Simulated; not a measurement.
# TaGe: a trial structure relaxed, part 2 of 3

Where does this trial cell of TaGe go when cell and atoms are let free?

DFT PBE, scalar-relativistic, plane waves, PAW.

**4. Final relaxation**

The end of the coarse run is made exact in the group found at a tolerance of 0.06 Å and reduced to its primitive cell.

input.yaml

```yaml
crystal:
  lattice:
    - [3.6632890429, 0.0, 0.0]
    - [-1.8316445214, 3.1725013725, 0.0]
    - [0.0, 0.0, 6.3997562371]
  atoms:
    - { symbol: Ta, position: [0.0, 0.0, 0.0] }
    - { symbol: Ta, position: [0.0, 0.0, 0.5] }
    - { symbol: Ge, position: [0.3333333333, 0.6666666667, 0.25] }
    - { symbol: Ge, position: [0.6666666667, 0.3333333333, 0.75] }
basis:
  ecutwfc: 420
kpoints:
  mp_grid: { grid: [12, 12, 8] }
hamiltonian:
  xc: pbe
scf:
  occupations: { method: gaussian, width: 0.1 }
output:
  forces: true
  stress: true
  eigenvalues: true
  write_density: true
  write_potential: true
  elf: true
  volumetric_format: npy
relax:
  adjacent_minimum: "off"
  f_tol: 0.01
  max_steps: 80
  cell: { stress_tol: 0.05 }
```

Launch:

```bash
dft run input.yaml --threads 1 --pin off --max-ram 2560MiB --backend cpu --events-out ev --progress --plain --runs-dir out
```

Log:

```text
Warning: RAYON_NUM_THREADS=1 ignored (pool sized by the plan → 1); use --threads N
Engine: dft, x86_64-unknown-linux-gnu
Pseudopotentials: kind: paw
Pseudopotential: Ta, paw, valence charge 13, recommended cutoff 420 eV (normal), Ta.paw
Pseudopotential: Ge, paw, valence charge 14, recommended cutoff 420 eV (normal), Ge.paw
Functional definition: PBE
  parameter kappa = 0.804
  parameter beta = 0.06672455060314922
  exchange = pbe_x(kappa = kappa, mu = beta*pi^2/3)
  correlation = pbe_c(beta = beta)
Crystal: 4 atoms, lattice volume = 74.377 Å³
Basis set: ecut = 420 eV, 1461 PW (Γ), exchange–correlation on 50×50×90 points (8 copies of the dense FFT grid, shifted against one another)
Bands: 33, of which v1, the nominal top of the filled ones, is band 27 counted from 1 (26 counted from 0)
Symmetry: 24 space group operations
Space group: P63/mmc (ITA 194), of the structure as read, at distance tolerance 4.2e-5 Å
k-points: 95 of 1152
Non-local potential: Ta, projectors of the file, l = 0: 3, l = 1: 2, l = 2: 2, l = 3: 1
Non-local potential: Ge, projectors of the file, l = 0: 2, l = 1: 2, l = 2: 3, l = 3: 1
PAW form: soft (Blöchl's): semilocal exchange-correlation on the pseudo side does not see the compensation charge
PAW one-centre angular grid: Ta, 590 points (default); XC on 64 Gauss nodes
PAW one-centre angular grid: Ge, 590 points (default); XC on 64 Gauss nodes
Initial density: superposition of atomic densities (neutral atoms: chi_scale 0, normalization atom), corrected by the library's trained network
Initial wavefunctions: pseudopotential atomic-orbital guess
Functional: x = pbe(κ = 0.804, μ = 0.2195149727645171), c = pbe(β = 0.06672455060314922)
SCF iter   1: F=—  HF=-28454.537341 eV  |F-HF|=—  |Δ(HF+E_count)|=         —  Δρ=5.45e-3  dr2=2.27e-2  ethr=1.77e-3  ⟨swp⟩=5.5  Hψ=13286  notcnv=0
preconditioner: auto → Kerker (q_TF=auto, 2.587 Å⁻¹)  [metal: Δε(μ)=0.015 eV  Ē_g=16.623 eV  σ=0.100 eV  W_gap=0.09  n_scr=22 (ndim 8)  ℏωp=26.5 eV  f_vac=0.000  D(μ)=3.13/eV (n_scr^D=22)]
SCF iter   2: F=—  HF=-28454.534619 eV  |F-HF|=—  |Δ(HF+E_count)|=   2.72e-3  Δρ=3.31e-3  dr2=8.41e-3  ethr=4.20e-5  ⟨swp⟩=1.0  Hψ=3895  notcnv=0
SCF iter   3: F=—  HF=-28454.533353 eV  |F-HF|=—  |Δ(HF+E_count)|=   1.27e-3  Δρ=5.28e-4  dr2=1.64e-4  ethr=1.56e-5  ⟨swp⟩=2.0  Hψ=3875  notcnv=0  defer=2
SCF iter   4: F=—  HF=-28454.533274 eV  |F-HF|=—  |Δ(HF+E_count)|=   7.81e-5  Δρ=2.18e-4  dr2=3.25e-5  ethr=3.03e-7  ⟨swp⟩=2.0  Hψ=4804  notcnv=0  defer=2
SCF iter   5: F=—  HF=-28454.533297 eV  |F-HF|=—  |Δ(HF+E_count)|=   2.25e-5  Δρ=5.78e-5  dr2=3.25e-6  ethr=6.02e-8  ⟨swp⟩=2.0  Hψ=4451  notcnv=0  defer=2
SCF iter   6: F=-28454.533297 eV  HF=-28454.533297 eV  |F-HF|=1.04e-8  |Δ(HF+E_count)|=   3.70e-8  Δρ=1.12e-5  dr2=9.32e-8  ethr=1.85e-10  ⟨swp⟩=10.9  Hψ=22058  notcnv=0
SCF 1 converged in 6 iterations: F = -28454.533297 eV  dr2 = 9.32e-8
relax step   1: F+E_penalty+E_count = -28454.53329685 eV  Δ(F+E_penalty+E_count) = +0.000e0 eV  max|allowed force component| = 8.789e-17 eV/Å  Δτ_max = 0.0000 Å  P = +0.019 GPa  Ω = 74.377 Å³  (6 SCF iters, dr2 threshold 1.00e-7 eV, accepted)
[... from here on, the SCF cycles and remarks between the steps are left out ...]
relax step   2: F+E_penalty+E_count = -28454.53414857 eV  Δ(F+E_penalty+E_count) = -8.517e-4 eV  max|allowed force component| = 1.041e-16 eV/Å  Δτ_max = 0.0000 Å  P = -0.151 GPa  Ω = 74.346 Å³  energy of the carried Pulay correction = +1.301e-5 eV  (6 SCF iters, dr2 threshold 2.46e-7 eV, accepted)
relax step   3: F+E_penalty+E_count = -28454.53682791 eV  Δ(F+E_penalty+E_count) = -2.679e-3 eV  max|allowed force component| = 1.110e-16 eV/Å  Δτ_max = 0.0000 Å  P = +0.196 GPa  Ω = 73.855 Å³  energy of the carried Pulay correction = +1.645e-4 eV  (6 SCF iters, dr2 threshold 1.46e-7 eV, accepted)
relax step   4: F+E_penalty+E_count = -28454.55826512 eV  Δ(F+E_penalty+E_count) = -2.144e-2 eV  max|allowed force component| = 5.551e-17 eV/Å  Δτ_max = 0.0000 Å  P = +0.298 GPa  Ω = 73.209 Å³  energy of the carried Pulay correction = +3.717e-4 eV  (6 SCF iters, dr2 threshold 4.00e-7 eV, accepted)
relax step   5: F+E_penalty+E_count = -28454.69111824 eV  Δ(F+E_penalty+E_count) = -1.329e-1 eV  max|allowed force component| = 1.330e-16 eV/Å  Δτ_max = 0.0000 Å  P = +0.741 GPa  Ω = 71.573 Å³  energy of the carried Pulay correction = +8.930e-4 eV  (6 SCF iters, dr2 threshold 4.00e-7 eV, accepted)
relax step   6: F+E_penalty+E_count = -28454.83589102 eV  Δ(F+E_penalty+E_count) = -1.448e-1 eV  max|allowed force component| = 8.095e-17 eV/Å  Δτ_max = 0.0000 Å  P = +1.521 GPa  Ω = 69.895 Å³  energy of the carried Pulay correction = +1.438e-3 eV  (6 SCF iters, dr2 threshold 4.00e-7 eV, accepted)
relax step   7: F+E_penalty+E_count = -28454.89085158 eV  Δ(F+E_penalty+E_count) = -5.496e-2 eV  max|allowed force component| = 1.203e-16 eV/Å  Δτ_max = 0.0000 Å  P = -0.404 GPa  Ω = 69.629 Å³  energy of the carried Pulay correction = +1.560e-3 eV  (6 SCF iters, dr2 threshold 4.00e-7 eV, accepted)
relax step   8: F+E_penalty+E_count = -28454.89318395 eV  Δ(F+E_penalty+E_count) = -2.332e-3 eV  max|allowed force component| = 3.469e-17 eV/Å  Δτ_max = 0.0000 Å  P = +0.829 GPa  Ω = 68.812 Å³  energy of the carried Pulay correction = +1.821e-3 eV  (6 SCF iters, dr2 threshold 4.00e-7 eV, accepted)
relax step   9: F+E_penalty+E_count = -28454.89391023 eV  Δ(F+E_penalty+E_count) = -7.263e-4 eV  max|allowed force component| = 9.946e-17 eV/Å  Δτ_max = 0.0000 Å  P = -0.021 GPa  Ω = 69.144 Å³  energy of the carried Pulay correction = +1.720e-3 eV  (6 SCF iters, dr2 threshold 4.00e-7 eV, accepted)
relax step  10: F+E_penalty+E_count = -28454.92132285 eV  Δ(F+E_penalty+E_count) = -2.741e-2 eV  max|allowed force component| = 6.476e-17 eV/Å  Δτ_max = 0.0000 Å  P = +0.545 GPa  Ω = 69.144 Å³  stress off target by 1.60e0 GPa  SCF on the basis re-selected at this cell (its energy is not comparable with the rows above)  (8 SCF iters)
relax step  11: F+E_penalty+E_count = -28454.93876242 eV  Δ(F+E_penalty+E_count) = -1.744e-2 eV  max|allowed force component| = 6.245e-17 eV/Å  Δτ_max = 0.0000 Å  P = +0.524 GPa  Ω = 68.605 Å³  energy of the carried Pulay correction = +1.854e-4 eV  (6 SCF iters, dr2 threshold 4.00e-7 eV, accepted)
relax step  12: F+E_penalty+E_count = -28454.98467856 eV  Δ(F+E_penalty+E_count) = -4.592e-2 eV  max|allowed force component| = 9.252e-17 eV/Å  Δτ_max = 0.0000 Å  P = +0.805 GPa  Ω = 67.805 Å³  energy of the carried Pulay correction = +4.628e-4 eV  (6 SCF iters, dr2 threshold 4.00e-7 eV, accepted)
relax step  13: F+E_penalty+E_count = -28454.98251879 eV  Δ(F+E_penalty+E_count) = +2.160e-3 eV  max|allowed force component| = 1.457e-16 eV/Å  Δτ_max = 0.0000 Å  P = +0.227 GPa  Ω = 67.873 Å³  energy of the carried Pulay correction = +4.522e-4 eV  (6 SCF iters, dr2 threshold 4.00e-7 eV, rejected (line search))
relax step  14: F+E_penalty+E_count = -28454.98548188 eV  Δ(F+E_penalty+E_count) = -8.033e-4 eV  max|allowed force component| = 1.411e-16 eV/Å  Δτ_max = 0.0000 Å  P = -0.381 GPa  Ω = 68.239 Å³  energy of the carried Pulay correction = +3.322e-4 eV  (8 SCF iters, accepted)
relax step  15: F+E_penalty+E_count = -28454.98573879 eV  Δ(F+E_penalty+E_count) = -2.569e-4 eV  max|allowed force component| = 1.550e-16 eV/Å  Δτ_max = 0.0000 Å  P = -0.003 GPa  Ω = 68.075 Å³  energy of the carried Pulay correction = +3.831e-4 eV  (6 SCF iters, dr2 threshold 4.00e-7 eV, accepted)
relax step  16: F+E_penalty+E_count = -28454.98642376 eV  Δ(F+E_penalty+E_count) = -6.850e-4 eV  max|allowed force component| = 1.249e-16 eV/Å  Δτ_max = 0.0000 Å  P = +0.020 GPa  Ω = 68.075 Å³  stress off target by 6.49e-2 GPa  SCF on the basis re-selected at this cell (its energy is not comparable with the rows above)  (6 SCF iters)
relax step  17: F+E_penalty+E_count = -28454.98643010 eV  Δ(F+E_penalty+E_count) = -6.341e-6 eV  max|allowed force component| = 1.850e-16 eV/Å  Δτ_max = 0.0000 Å  P = +0.000 GPa  Ω = 68.078 Å³  energy of the carried Pulay correction = +7.471e-8 eV  (6 SCF iters, accepted)
relax step  18: F+E_penalty+E_count = -28454.98642975 eV  Δ(F+E_penalty+E_count) = +3.500e-7 eV  max|allowed force component| = 1.619e-16 eV/Å  Δτ_max = 0.0000 Å  P = +0.000 GPa  Ω = 68.078 Å³  stress off target by 2.21e-3 GPa  SCF on the basis re-selected at this cell (its energy is not comparable with the rows above)  (8 SCF iters)
basis re-selected at this cell: Δ(F+E_penalty+E_count) = +3.500e-7 eV, ΔP = -0.000 GPa vs the last step (what re-selecting the basis moved, of the pressure what is left beyond the Pulay correction that the steps carried, after the strain that the cell walked since its last selection, with what the two solves' SCF thresholds leave and, on support functions, any second-order correction that the steps lacked; it is no measure of the basis error at this ecutwfc). This SCF's stress stands 2.21e-3 GPa from its target on what of the cell is left free (relax.cell.stress_tol is 5.00e-2 GPa) and its largest allowed force component is 1.62e-16 eV/Å (relax.f_tol is 1.00e-2 eV/Å): within both
SCF converged after 8 iterations
Free energy (F): -28454.986430 eV
Harris-Foulkes:  -28454.986430 eV  (|F-HF|=3.64e-12)
Internal energy: -28454.976058 eV  (E = F + TS)
E sigma→0 (E₀):  -28454.981244 eV
Entropy (-TS):   -0.010372 eV (-2.593 meV/atom)
Fermi energy:    16.597764 eV
--- Per-component energies (eV) ---
  E_band       = -356.021213
  E_kinetic    = 957.514769
  E_local      = -5178.223252  (includes V_loc(G=0)·N_el)
  E_nonlocal   = 865.781594
  E_hartree    = 2195.456203
  E_xc         = -589.925680
  E_vxc        = -539.946299  (∫ρ·V_xc dr)
  E_paw        = -20833.104766  (= ΣΔE_a)
  E_vpaw       = -852.061202  (= ΣTr[D̂ρ^β])
  E_aug_tail   = 0.000769  (compensation charges beyond the density's cutoff)
  E_ewald      = -5872.475695
  E_smearing   = -0.010372  (= −TS)
  E_closure    = -0.000000  (closes the sum)
  Σ components = -28454.986430   (vs F -28454.986430, Δ=0.00e0)
--- Forces (eV/Å), atoms counted from 1 ---
  atom   1  Ta     0.00000000     0.00000000     0.00000000
  atom   2  Ta     0.00000000     0.00000000     0.00000000
  atom   3  Ge    -0.00000000     0.00000000     0.00000000
  atom   4  Ge     0.00000000    -0.00000000    -0.00000000
  max |Σ_I F_I| component: 1.85e-17 eV/Å
--- Stress (GPa, compression-positive) ---
       -0.000638       0.000000      -0.000000
        0.000000      -0.000638      -0.000000
       -0.000000      -0.000000       0.002210
  P = ⅓ Tr σ = 0.0003 GPa (0.003 kbar)
--- Band table (eV; the first three rows and the last of 95) ---
  k-point 0: bands = ["-51.3839", "-51.3836", "-18.1023", "-18.0691", "-17.5763", "-17.5763", "-17.5756", "-17.5756", "-7.9719", "-7.9719", "-7.9687", "-7.9687", "-7.8860", "-7.8810", "-7.8808", "-7.8808", "-7.8740", "-7.8740", "4.1388", "5.7219", "8.9542", "12.6542", "14.4542", "15.8171", "16.4232", "16.4232", "16.8919", "16.8919", "18.4340", "18.4340", "19.1500", "19.1500", "22.6455"]
[... 3 lines left out ...]
--- Relaxed structure (15 steps of the walk, 14 accepted, 3 SCFs on fresh bases) ---
  F+E_penalty+E_count = -28454.98642975 eV   max|allowed force component| = 1.619e-16 eV/Å   (the final SCF, on the basis selected at the relaxed cell)
  cell:  # Å, volume = 68.0776 Å³
    - [3.0848317020403386, -2.430916613999164e-11, -7.108691230448167e-29]
    - [-1.542415850999117, 2.6715426203786756, 7.79924852919134e-18]
    - [-2.0515864023860293e-31, 1.573310254532056e-17, 8.260586813674294]
  atoms:
    - { symbol: Ta, position: [-1.690146497052923e-33, 4.136453834349018e-34, -1.3180732435714005e-35] }
    - { symbol: Ta, position: [-1.3481509610710651e-33, 7.703719777548943e-34, 0.5] }
    - { symbol: Ge, position: [0.3333333333333333, 0.6666666666666666, 0.25] }
    - { symbol: Ge, position: [0.6666666666666666, 0.3333333333333333, 0.75] }
```

Run time: 2.7 min. Hardware: 1 thread of AMD EPYC 7B13 (Zen 3), shared host; peak memory 0.53 GiB.

Relaxation path:

```
step  energy from step 1 (eV/cell)  largest force component (eV/Å)  pressure (GPa)  volume (Å³)
   1                        0.0000                          0.0000            0.02        74.38
   2                       -0.0009                          0.0000           -0.15        74.35
   3                       -0.0035                          0.0000            0.20        73.86
   4                       -0.0250                          0.0000            0.30        73.21
   5                       -0.1578                          0.0000            0.74        71.57
   6                       -0.3026                          0.0000            1.52        69.89
   7                       -0.3576                          0.0000           -0.40        69.63
   8                       -0.3599                          0.0000            0.83        68.81
   9                       -0.3606                          0.0000           -0.02        69.14
  10                       -0.3880                          0.0000            0.55        69.14
  11                       -0.4055                          0.0000            0.52        68.61
  12                       -0.4514                          0.0000            0.80        67.81
  13                       -0.4492                          0.0000            0.23        67.87
  14                       -0.4522                          0.0000           -0.38        68.24
  15                       -0.4524                          0.0000            0.00        68.07
  16                       -0.4531                          0.0000            0.02        68.07
  17                       -0.4531                          0.0000            0.00        68.08
  18                       -0.4531                          0.0000            0.00        68.08
```

Step 1 is the start. Steps 10, 16, 18 each repeat the geometry before them on a plane-wave basis chosen anew, so the energy can jump there without any move. Step 13 was tried and not accepted.

|  | before | after | change |
| --- | --- | --- | --- |
| a (Å) | 3.663 | 3.085 | -15.8 % |
| b (Å) | 3.663 | 3.085 | -15.8 % |
| c (Å) | 6.400 | 8.261 | +29.1 % |
| volume (Å³/atom) | 18.59 | 17.02 | -8.5 % |
| shortest distance (Å) | 2.652 | 2.727 | +2.8 % |
| space group (0.01 Å) | P6_3/mmc | P6_3/mmc | same |

The run keeps the 24 symmetry operations of the start, so it could not have lowered the symmetry.

Density in a lattice plane of the grid's cell (edges 3.08 and 8.26 Å, at 0.000 of the third edge), which holds Ta.

Ten even steps from ' ' (0.19 e/Å³) to '@' (4.53 e/Å³):
```
@@%%::      ::%%
--..          ..
                
                
                
                
                
--..          ..
@@%%::      ::%%
**@@--      --@@
@@%%::      ::%%
--..          ..
                
                
                
                
                
--..          ..
@@%%::      ::%%
**@@--      --@@
```
Columns run along the first of these edges and rows up along the second, over one cell in 8 and 20 even steps from the bottom left corner. Atoms in the plane (fractional): Ta at (1.00, 1.00), Ta at (1.00, 0.50).

ELF in the same plane.

Values, 12 rows by 6 columns:
```
0.68 0.46 0.21 0.44 0.21 0.46
0.21 0.31 0.48 0.47 0.48 0.31
0.40 0.44 0.37 0.33 0.37 0.44
0.21 0.31 0.48 0.47 0.48 0.31
0.68 0.46 0.21 0.44 0.21 0.46
0.00 0.67 0.28 0.36 0.28 0.67
0.68 0.46 0.21 0.44 0.21 0.46
0.21 0.31 0.48 0.47 0.48 0.31
0.40 0.44 0.37 0.33 0.37 0.44
0.21 0.31 0.48 0.47 0.48 0.31
0.68 0.46 0.21 0.44 0.21 0.46
0.00 0.67 0.28 0.36 0.28 0.67
```
Columns run along the first of these edges and rows up along the second, over one cell in 6 and 12 even steps from the bottom left corner. Atoms in the plane (fractional): Ta at (1.00, 1.00), Ta at (1.00, 0.50).

Both are smooth fields of the valence electrons: close to the nuclei they are not physical.

The highest ELF values outside the cores: 0.62 beside Ge, off the lines to its neighbours, 1.3 Å from Ge; 0.51 between the atoms, 1.7 Å from Ta.

[end of part 2 of 3]
